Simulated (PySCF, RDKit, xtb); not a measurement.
**Solving CH2FGe−, step by step**

Only the formula CH2FGe− is given (charge -1). Aim: find the structure of lowest free energy at 298.15 K, then its properties.

The funnel: GFN2-xTB relaxations, single points with a density functional, relaxations at PBE0-D3(BJ)/def2-SVPD, harmonic vibrations (at GFN2-xTB), and a last energy at a higher level. All values are calculated.

1 further run of the same task is left out (set aside as unsound or not needed).

## (1) Candidates

All bonding patterns within simple valence rules are listed by program: one Lewis structure each, at most two rings and one unusual centre or charged pair. O–O, O–halogen and N–halogen bonds and N–N–N chains are not drawn. That gives 4 candidates.

```csv
label,SMILES,spin
c119,[CH-]=[GeH][F],singlet
c350,F[C-]=[GeH2],singlet
c778,F[CH]=[GeH-],singlet
c803,[CH2]=[Ge-][F],singlet
```

Candidates are built by distance geometry, with a force field where one applies, in up to four conformers (letters a to d). 6 starts with atoms placed at random are added, to find patterns that the rules miss.

## (2) First filter: tight binding

All 10 starts are relaxed the same way. One of them, c119a (enumerated, embedded by distance geometry), in full:

start.xyz

```xyz
5
c119a
C     -1.611658     1.328262     0.275867
F     -2.343573    -1.269536     0.369445
Ge    -1.399881     0.080572    -0.640962
H     -1.255119     2.378024     0.312614
H     -1.274169     0.182970    -2.092587
```

On the command line:

```bash
$ xtb start.xyz --gfn 2 --opt --chrg -1
```

Standard output, cut to the lines that bear on the results:

```text
* xtb version 6.7.1
[...]
          :  # basis functions                  20          :
[...]
          :  # electrons                        18          :
[...]
          :  Hamiltonian                  GFN2-xTB          :
[...]
          :  net charge                         -1          :
          :  unpaired electrons                  0          :
[...]
   *** convergence criteria satisfied after 13 iterations ***
[...]
   *** GEOMETRY OPTIMIZATION CONVERGED AFTER 15 ITERATIONS ***
[...]
   *** convergence criteria satisfied after 3 iterations ***
[...]
         ::                     SUMMARY                     ::
         :::::::::::::::::::::::::::::::::::::::::::::::::::::
         :: total energy              -9.940091284096 Eh    ::
         :: gradient norm              0.000569398630 Eh/a0 ::
         :: HOMO-LUMO gap              2.018708770899 eV    ::
         ::.................................................::
         :: SCC energy                -9.976201714320 Eh    ::
         :: -> isotropic ES            0.134444477245 Eh    ::
         :: -> anisotropic ES          0.006222870845 Eh    ::
         :: -> anisotropic XC          0.001170814524 Eh    ::
         :: -> dispersion             -0.004118104078 Eh    ::
         :: repulsion energy           0.036110430224 Eh    ::
         :: add. restraining           0.000000000000 Eh    ::
         :: total charge              -1.000000000000 e     ::
         :::::::::::::::::::::::::::::::::::::::::::::::::::::
[...]
         9        2.0000           -0.1068341              -2.9071 (HOMO)
        10                         -0.0326479              -0.8884 (LUMO)
[...]
          | TOTAL ENERGY               -9.940091284096 Eh   |
          | GRADIENT NORM               0.000569398630 Eh/α |
          | HOMO-LUMO GAP               2.018708770899 eV   |
           -------------------------------------------------
[...]
```

## (3) What the search left

10 of the 10 relaxations converged; the search merged 4 into others by its test of bonds and energy. 6 distinct structures remain:

```csv
label,start,SMILES after,spin,energy (kcal/mol),note
c803a,drawn and random,[CH2]=[Ge-][F],singlet,0.0,
c778a,drawn and random,F[CH]=[GeH-],singlet,40.0,
c119a,drawn,[CH-]=[GeH][F],singlet,48.8,
c597,random,[CH-]=[GeH][F],singlet,48.9,
c350a,drawn,F[C-]=[GeH2],singlet,82.6,
c637,random,[CH2][F].[Ge] ‡,singlet,124.1,fell apart
```

‡ marks the bonded skeleton alone, with all bonds drawn single: no Lewis structure was assigned that passes a check against the bond lengths.

## (4) Second filter: single points

A choice of the minima (the low ones first, few conformers of a pattern, up to a cap) and the lowest that fell apart get a single point at r2SCAN-D4/def2-SVPD on the tight-binding geometry, and one at HF/STO-3G for comparison. Some singlets are also tried as triplets at the same geometry (label ending in t). The first, c803a:

input.py

```python
from pyscf import gto, dft

molecule = gto.Mole()
molecule.atom = [
    ('C', (-1.625064, 1.001172, -0.863386)),
    ('F', (-1.628082, -0.797608, 1.547813)),
    ('Ge', (-0.959502, -0.638112, -0.386355)),
    ('H', (-2.216762, 1.716265, -0.290954)),
    ('H', (-1.434389, 1.389425, -1.873527)),
]
molecule.basis = 'def2-svpd'
molecule.charge = -1
molecule.max_memory = 3720
molecule.verbose = 3
molecule.build()

mf = dft.RKS(molecule)
mf.xc = 'r2scan'
mf = mf.density_fit(auxbasis='def2-universal-jkfit')
mf.conv_tol = 1e-09
mf.grids.level = 3
mf.disp = 'd4'
mf.max_cycle = 100
mf.kernel()
if not mf.converged:
    mf = mf.newton().run(mf.mo_coeff, mf.mo_occ)

energy = mf.e_tot
print('E(%s) = %.9f' % ('R2SCAN', energy))
```

On the command line:

```bash
$ OMP_NUM_THREADS=2 python input.py
```

Standard output:

```text
converged SCF energy = -2215.75605919898
E(R2SCAN) = -2215.756059199
```

It took 7.8 s on 2 threads of Arm Neoverse V1, shared host; peak memory 0.42 GiB.

Relative energies in kcal/mol, each column from its lowest structure that stays in one piece:

```csv
label,SMILES,spin,GFN2-xTB,HF/STO-3G,r2SCAN-D4/def2-SVPD
c803a,[CH2]=[Ge-][F],singlet,0.0,0.0,0.0
c778a,F[CH]=[GeH-],singlet,40.0,6.2,42.9
c597,[CH-]=[GeH][F],singlet,48.9,76.6,53.3
c803at,[CH2]=[Ge-][F],triplet,–,–,56.0
c119a,[CH-]=[GeH][F],singlet,48.8,87.7,62.0
c778at,F[CH]=[GeH-],triplet,–,–,90.6
c597t,[CH-]=[GeH][F],triplet,–,–,102.8
c637,[CH2][F].[Ge] ‡,singlet,124.1,117.1,117.0
```

‡ marks the bonded skeleton alone, with all bonds drawn single: no Lewis structure was assigned that passes a check against the bond lengths.

## (5) Third filter: density-functional geometries

3 candidates are relaxed at PBE0-D3(BJ)/def2-SVPD (chosen among the lowest in one piece). The first, c803a:

calc.py

```python
# [CH2]=[Ge-][F]
from pyscf import gto, dft
from pyscf.geomopt.geometric_solver import kernel as optimise

mol = gto.Mole()
mol.atom = '''
C       -1.625064       1.001172      -0.863386
F       -1.628082      -0.797608       1.547813
Ge      -0.959502      -0.638112      -0.386355
H       -2.216762       1.716265      -0.290954
H       -1.434389       1.389425      -1.873527
'''
mol.basis = 'def2-svpd'
mol.spin = 0
mol.charge = -1
mol.max_memory = 3720
mol.verbose = 3
mol.build()

ks = dft.RKS(mol, xc='pbe0')
ks = ks.density_fit(auxbasis='def2-universal-jkfit')
ks.conv_tol = 1e-09
ks.disp = 'd3bj'
ks.grids.level = 3
ks.max_cycle = 100
converged, mol_eq = optimise(ks, maxsteps=120, convergence_set='GAU')
print('converged:', converged)
print(mol_eq.tostring())

ks.reset(mol_eq)
mol = mol_eq
ks.kernel()
if not ks.converged:
    ks = ks.newton().run(ks.mo_coeff, ks.mo_occ)
energy = ks.e_tot
print('E(%s) = %.9f' % ('PBE0', energy))
```

On the command line:

```bash
$ OMP_NUM_THREADS=2 python calc.py
```

Standard output:

```text
#|     Arguments passed to driver run_optimizer():      |#
convergence_set           GAU
maxiter                   120
----------------------------------------------------------
Custom engine selected.
Bonds will be generated from interatomic distances less than 1.20 times sum of covalent radii
15 internal coordinates being used (instead of 15 Cartesians)
Internal coordinate system (atoms numbered from 1):
Distance 1-3
Distance 1-4
Distance 1-5
Distance 2-3
Angle 3-1-4
Angle 4-1-5
Angle 1-3-2
Out-of-Plane 1-3-5-4
Dihedral 4-1-3-2
Dihedral 5-1-3-2
Translation-X 1-5
Translation-Y 1-5
Translation-Z 1-5
Rotation-A 1-5
Rotation-B 1-5
Rotation-C 1-5
> ===== Optimization Info: ====
> Job type: Energy minimization
> Maximum number of optimization cycles: 120
> Initial / maximum trust radius (Angstrom): 0.100 / 0.300
> Convergence Criteria:
> Will converge when all 5 criteria are reached:
>  |Delta-E| < 1.00e-06
>  RMS-Grad  < 3.00e-04
>  Max-Grad  < 4.50e-04
>  RMS-Disp  < 1.20e-03
>  Max-Disp  < 1.80e-03
> === End Optimization Info ===

Geometry optimization cycle 1
Cartesian coordinates (Angstrom)
 Atom        New coordinates             dX        dY        dZ
   C  -1.625064   1.001172  -0.863386    0.000000  0.000000  0.000000
   F  -1.628082  -0.797608   1.547813    0.000000  0.000000  0.000000
  Ge  -0.959502  -0.638112  -0.386355    0.000000  0.000000  0.000000
   H  -2.216762   1.716265  -0.290954    0.000000  0.000000  0.000000
   H  -1.434389   1.389425  -1.873527    0.000000  0.000000  0.000000

WARN: Mole.unit (angstrom) is changed to Bohr

converged SCF energy = -2215.42330051676
--------------- DFRKS_Scanner gradients ---------------
         x                y                z
0 C    -0.0016885129     0.0014726927     0.0022427274
1 F    -0.0095566970    -0.0030586346     0.0287930478
2 Ge     0.0111543850    -0.0013386321    -0.0268357943
3 H     0.0031437646    -0.0003640657    -0.0075376079
4 H    -0.0030536920     0.0032942610     0.0034709924
----------------------------------------------
cycle 1: E = -2215.42330052  dE = -2215.42  norm(grad) = 0.0434189
Step    0 : Gradient = 1.942e-02/3.049e-02 (rms/max) Energy = -2215.4233005168
Hessian Eigenvalues: 2.30000e-02 3.00078e-02 5.00000e-02 ... 2.50000e-01 3.38091e-01 3.47574e-01

Geometry optimization cycle 2
Cartesian coordinates (Angstrom)
 Atom        New coordinates             dX        dY        dZ
   C  -1.634793   1.001740  -0.838700   -0.009729  0.000568  0.024686
   F  -1.613213  -0.757588   1.451454    0.014869  0.040020 -0.096359
  Ge  -0.973789  -0.628121  -0.366051   -0.014287  0.009991  0.020304
   H  -2.231651   1.717395  -0.255235   -0.014889  0.001130  0.035719
   H  -1.410314   1.337419  -1.864934    0.024075 -0.052006  0.008593
converged SCF energy = -2215.4289250842
--------------- DFRKS_Scanner gradients ---------------
         x                y                z
0 C     0.0001894651    -0.0036955234     0.0043896128
1 F    -0.0045972824    -0.0000843036     0.0120990068
2 Ge     0.0044802142     0.0025262317    -0.0148449749
3 H    -0.0005194577     0.0017676160    -0.0009781962
4 H     0.0004244149    -0.0004371957    -0.0005306054
----------------------------------------------
cycle 2: E = -2215.42892508  dE = -0.00562457  norm(grad) = 0.0212678
Step    1 : Displace = 5.893e-02/1.037e-01 (rms/max) Trust = 1.000e-01 (=) Grad = 9.511e-03/1.571e-02 (rms/max) E (change) = -2215.4289250842 (-5.625e-03) Quality = 1.412
Hessian Eigenvalues: 2.30000e-02 3.00076e-02 4.99504e-02 ... 2.62280e-01 3.38836e-01 3.54240e-01

Geometry optimization cycle 3
Cartesian coordinates (Angstrom)
 Atom        New coordinates             dX        dY        dZ
   C  -1.628318   0.994756  -0.846169    0.006475 -0.006984 -0.007469
   F  -1.604516  -0.741040   1.396606    0.008696  0.016549 -0.054848
  Ge  -0.986468  -0.637429  -0.326015   -0.012680 -0.009308  0.040037
   H  -2.224464   1.693604  -0.243271    0.007187 -0.023791  0.011964
   H  -1.418144   1.354655  -1.866692   -0.007830  0.017236 -0.001758
converged SCF energy = -2215.42936140784
--------------- DFRKS_Scanner gradients ---------------
         x                y                z
0 C    -0.0000435257    -0.0016136793     0.0022664043
1 F     0.0041813757     0.0007567656    -0.0116021898
2 Ge    -0.0043783955    -0.0001441867     0.0114956204
3 H     0.0003507312     0.0002168328    -0.0011633266
4 H    -0.0001728779     0.0009542546    -0.0009020874
----------------------------------------------
cycle 3: E = -2215.42936141  dE = -0.000436324  norm(grad) = 0.017749
Step    2 : Displace = 3.567e-02/5.452e-02 (rms/max) Trust = 1.414e-01 (+) Grad = 7.938e-03/1.236e-02 (rms/max) E (change) = -2215.4293614078 (-4.363e-04) Quality = 0.318
Hessian Eigenvalues: 2.30001e-02 3.00077e-02 4.98849e-02 ... 2.59403e-01 3.39086e-01 3.54194e-01

[... 8 lines left out ...]
converged SCF energy = -2215.42982268129
[... 20 lines left out ...]
converged SCF energy = -2215.42984152723
[... 20 lines left out ...]
converged SCF energy = -2215.42984888443
[... 20 lines left out ...]
converged SCF energy = -2215.42985075097
[... 20 lines left out ...]
converged SCF energy = -2215.42985117477
[... 20 lines left out ...]
converged SCF energy = -2215.42985207274
[... 21 lines left out ...]
converged SCF energy = -2215.42985367346
[... 20 lines left out ...]
converged SCF energy = -2215.4298555367
[... 20 lines left out ...]
converged SCF energy = -2215.42985608024
[... 20 lines left out ...]
converged SCF energy = -2215.42985729813
[... 20 lines left out ...]
converged SCF energy = -2215.4298586659
[... 20 lines left out ...]
converged SCF energy = -2215.42986020763
[... 7 lines left out ...]
----------------------------------------------
cycle 15: E = -2215.42986021  dE = -1.54173e-06  norm(grad) = 0.000293174
Step   14 : Displace = 8.008e-04/1.391e-03 (rms/max) Trust = 1.730e-03 (+) Grad = 1.253e-04/1.806e-04 (rms/max) E (change) = -2215.4298602076 (-1.542e-06) Quality = 0.650
Hessian Eigenvalues: 3.79064e-04 2.20509e-02 2.59334e-02 ... 2.98360e-01 3.54070e-01 4.52766e-01

Geometry optimization cycle 16
Cartesian coordinates (Angstrom)
 Atom        New coordinates             dX        dY        dZ
   C  -1.626281   0.986985  -0.841622   -0.003443 -0.000377  0.014659
   F  -1.543112  -0.932358   1.276053    0.033936 -0.091377 -0.063022
  Ge  -0.952571  -0.675754  -0.485375    0.010331 -0.012896 -0.062602
   H  -2.212546   1.609600  -0.151352    0.002698 -0.029341  0.047132
   H  -1.446359   1.436901  -1.829972   -0.017789  0.038946  0.028576
converged SCF energy = -2215.42984866483
--------------- DFRKS_Scanner gradients ---------------
         x                y                z
0 C    -0.0000986634    -0.0001063651     0.0003591931
1 F    -0.0000511421    -0.0002388519     0.0003623069
2 Ge     0.0000267360     0.0002679959    -0.0003187078
3 H     0.0000799363    -0.0001053817    -0.0000119095
4 H     0.0001067496     0.0000309679    -0.0003407946
----------------------------------------------
cycle 16: E = -2215.42984866  dE = 1.15428e-05  norm(grad) = 0.000813169
Step   15 : Displace = 1.798e-03/2.397e-03 (rms/max) Trust = 1.730e-03 (=) Grad = 3.423e-04/4.039e-04 (rms/max) E (change) = -2215.4298486648 (+1.154e-05) Quality = -0.870
Hessian Eigenvalues: 8.64484e-04 2.23162e-02 2.60219e-02 ... 2.97657e-01 3.54120e-01 4.47171e-01

Geometry optimization cycle 17
Cartesian coordinates (Angstrom)
 Atom        New coordinates             dX        dY        dZ
   C  -1.625973   0.986560  -0.841895    0.000308 -0.000425 -0.000273
   F  -1.543419  -0.931301   1.275512   -0.000307  0.001058 -0.000541
  Ge  -0.952385  -0.676362  -0.485456    0.000187 -0.000608 -0.000082
   H  -2.212298   1.608709  -0.151113    0.000248 -0.000892  0.000239
   H  -1.446668   1.437458  -1.829583   -0.000310  0.000557  0.000389
converged SCF energy = -2215.42984976708
--------------- DFRKS_Scanner gradients ---------------
         x                y                z
0 C    -0.0000528360    -0.0000503991     0.0001818526
1 F    -0.0000233121    -0.0001834803     0.0002373203
2 Ge     0.0000332690     0.0001475958    -0.0002008466
3 H     0.0000522877    -0.0000616754    -0.0000065832
4 H     0.0000528810    -0.0000039815    -0.0001569614
----------------------------------------------
cycle 17: E = -2215.42984977  dE = -1.10225e-06  norm(grad) = 0.000475597
Step   16 : Displace = 8.587e-04/1.296e-03 (rms/max) Trust = 8.652e-04 (-) Grad = 1.898e-04/2.635e-04 (rms/max) E (change) = -2215.4298497671 (-1.102e-06) Quality = 1.602
Hessian Eigenvalues: 8.62213e-04 2.22392e-02 2.61791e-02 ... 2.63255e-01 3.46459e-01 3.54903e-01

Geometry optimization cycle 18
Cartesian coordinates (Angstrom)
 Atom        New coordinates             dX        dY        dZ
   C  -1.625596   0.985954  -0.842114    0.000377 -0.000606 -0.000219
   F  -1.543656  -0.929937   1.274319   -0.000237  0.001363 -0.001193
  Ge  -0.952175  -0.677212  -0.486018    0.000209 -0.000850 -0.000562
   H  -2.212011   1.607096  -0.150347    0.000286 -0.001613  0.000766
   H  -1.447023   1.438409  -1.828930   -0.000355  0.000951  0.000652
converged SCF energy = -2215.42985043849
--------------- DFRKS_Scanner gradients ---------------
         x                y                z
0 C    -0.0000061837    -0.0000307279     0.0000516510
1 F     0.0000205536    -0.0000896940     0.0000441223
2 Ge     0.0000181471     0.0000251087    -0.0000480141
3 H     0.0000172181    -0.0000233062     0.0000068906
4 H     0.0000110859    -0.0000332626     0.0000061426
----------------------------------------------
cycle 18: E = -2215.42985044  dE = -6.71412e-07  norm(grad) = 0.000139584
Step   17 : Displace = 1.321e-03/2.114e-03 (rms/max) Trust = 1.224e-03 (+) Grad = 2.779e-05/4.422e-05 (rms/max) E (change) = -2215.4298504385 (-6.714e-07) Quality = 1.187
Hessian Eigenvalues: 8.61185e-04 2.26041e-02 2.62645e-02 ... 2.61958e-01 3.49201e-01 3.54929e-01

Geometry optimization cycle 19
Cartesian coordinates (Angstrom)
 Atom        New coordinates             dX        dY        dZ
   C  -1.625750   0.985251  -0.840058   -0.000154 -0.000703  0.002056
   F  -1.537830  -0.945032   1.262106    0.005826 -0.015095 -0.012213
  Ge  -0.950429  -0.680080  -0.497674    0.001746 -0.002868 -0.011655
   H  -2.211177   1.599844  -0.141608    0.000834 -0.007252  0.008739
   H  -1.450102   1.446044  -1.823449   -0.003079  0.007635  0.005481
converged SCF energy = -2215.42984725965
--------------- DFRKS_Scanner gradients ---------------
         x                y                z
0 C     0.0000035381     0.0000042533    -0.0000087483
1 F     0.0000398206    -0.0000657399    -0.0000188998
2 Ge     0.0000108017    -0.0000123577    -0.0000142111
3 H     0.0000068579    -0.0000403806     0.0000255978
4 H     0.0000073047    -0.0000332654     0.0000407252
----------------------------------------------
cycle 19: E = -2215.42984726  dE = 3.17884e-06  norm(grad) = 0.000109519
Step   18 : Displace = 8.093e-04/1.184e-03 (rms/max) Trust = 1.730e-03 (+) Grad = 3.378e-05/5.419e-05 (rms/max) E (change) = -2215.4298472597 (+3.179e-06) Quality = -11.335
Rejecting step - quality is lower than -1.0
Hessian Eigenvalues: 8.61185e-04 2.26041e-02 2.62645e-02 ... 2.61958e-01 3.49201e-01 3.54929e-01

Geometry optimization cycle 20
Cartesian coordinates (Angstrom)
 Atom        New coordinates             dX        dY        dZ
   C  -1.625529   0.985790  -0.841944    0.000221  0.000539 -0.001886
   F  -1.542860  -0.931691   1.272484   -0.005030  0.013340  0.010378
  Ge  -0.951992  -0.677758  -0.487757   -0.001563  0.002322  0.009916
   H  -2.211878   1.605694  -0.148997   -0.000701  0.005850 -0.007388
   H  -1.447425   1.439731  -1.828137    0.002676 -0.006313 -0.004688
converged SCF energy = -2215.42985005609
--------------- DFRKS_Scanner gradients ---------------
         x                y                z
0 C    -0.0000003905    -0.0000216603     0.0000354221
1 F     0.0000337221    -0.0000735433     0.0000101451
2 Ge     0.0000074935     0.0000028447    -0.0000182860
3 H     0.0000082380    -0.0000303800     0.0000171991
4 H     0.0000129989    -0.0000288650     0.0000125336
----------------------------------------------
cycle 20: E = -2215.42985006  dE = -2.79644e-06  norm(grad) = 0.000105912
Step   19 : Displace = 4.059e-04/5.783e-04 (rms/max) Trust = 4.046e-04 (x) Grad = 6.600e-06/8.822e-06 (rms/max) E (change) = -2215.4298500561 (+3.824e-07) Quality = -4.340
Hessian Eigenvalues: 8.61185e-04 2.26041e-02 2.62645e-02 ... 2.61958e-01 3.49201e-01 3.54929e-01
Converged! =D

converged: True
C          -1.62552922        0.98578950       -0.84194391
F          -1.54286003       -0.93169127        1.27248412
Ge         -0.95199247       -0.67775834       -0.48775736
H          -2.21187800        1.60569417       -0.14899668
H          -1.44742543        1.43973147       -1.82813737
converged SCF energy = -2215.42985005617
E(PBE0) = -2215.429850056
```

Wall time 74 s (2 threads of Arm Neoverse V1, shared host); peak memory 0.94 GiB.

Energy change by step (eV): 0.0000, -0.1531, -0.1649, -0.1775, -0.1780, -0.1782, -0.1782, -0.1783, -0.1783, -0.1783, -0.1784, -0.1784, -0.1784, -0.1785, -0.1785, -0.1782, -0.1782, -0.1782, -0.1781, -0.1782.

After the run. Bond lengths: C1–Ge3 1.829 Å, F2–Ge3 1.874 Å, C1–H4 1.099 Å, C1–H5 1.100 Å. Angles: C1–Ge3–F2 100.9°, Ge3–C1–H4 126.0°, Ge3–C1–H5 119.3°, H4–C1–H5 114.8°.

## (6) Ranking at PBE0-D3(BJ)/def2-SVPD

```csv
label,spin,r2SCAN-D4/def2-SVPD (kcal/mol),"PBE0-D3(BJ)/def2-SVPD, relaxed (kcal/mol)",time
c803a,singlet,0.0,0.0,74 s
c778a,singlet,42.9,43.5,31 s
c597,singlet,53.3,52.5,64 s
```

c803a: Bond lengths: C1–Ge3 1.829 Å, F2–Ge3 1.874 Å, C1–H4 1.099 Å, C1–H5 1.100 Å. Angles: C1–Ge3–F2 100.9°, Ge3–C1–H4 126.0°, Ge3–C1–H5 119.3°, H4–C1–H5 114.8°.

c778a: Bond lengths: C1–F2 1.401 Å, C1–Ge3 1.845 Å, C1–H4 1.100 Å, Ge3–H5 1.616 Å. Angles: F2–C1–Ge3 122.9°, F2–C1–H4 107.4°, Ge3–C1–H4 129.7°, C1–Ge3–H5 90.3°.

c597: Bond lengths: C1–Ge3 1.763 Å, F2–Ge3 1.862 Å, Ge3–H4 1.547 Å, C1–H5 1.111 Å. Angles: C1–Ge3–F2 137.4°, C1–Ge3–H4 126.5°, F2–Ge3–H4 96.1°, Ge3–C1–H5 113.4°.

## (7) Are they minima? Harmonic frequencies

The lowest few go on as finalists. In this search the thermal terms come from GFN2-xTB at its own nearest minimum. The first, c803a:

start.xyz

```xyz
5
c803a
C     -1.625529     0.985790    -0.841944
F     -1.542860    -0.931691     1.272484
Ge    -0.951992    -0.677758    -0.487757
H     -2.211878     1.605694    -0.148997
H     -1.447425     1.439731    -1.828137
```

On the command line:

```bash
$ xtb start.xyz --gfn 2 --ohess tight --chrg -1
```

Standard output, cut to the lines that bear on the results:

```text
[...]
         ::                     SUMMARY                     ::
         :::::::::::::::::::::::::::::::::::::::::::::::::::::
         :: total energy             -10.017857011118 Eh    ::
         :: gradient norm              0.000337923325 Eh/a0 ::
         :: HOMO-LUMO gap              3.112747465622 eV    ::
         ::.................................................::
         :: SCC energy               -10.068483059710 Eh    ::
         :: -> isotropic ES            0.173462049962 Eh    ::
         :: -> anisotropic ES          0.004494821321 Eh    ::
         :: -> anisotropic XC          0.001321212202 Eh    ::
         :: -> dispersion             -0.002612073735 Eh    ::
         :: repulsion energy           0.050626048592 Eh    ::
         :: add. restraining           0.000000000000 Eh    ::
         :: total charge              -1.000000000000 e     ::
         :::::::::::::::::::::::::::::::::::::::::::::::::::::
[...]
          | TOTAL ENERGY              -10.017857011117 Eh   |
          | TOTAL ENTHALPY             -9.989489527970 Eh   |
          | TOTAL FREE ENERGY         -10.022754832540 Eh   |
          | GRADIENT NORM               0.000337948558 Eh/α |
[...]
```

(Continued in part 2 of 2.)
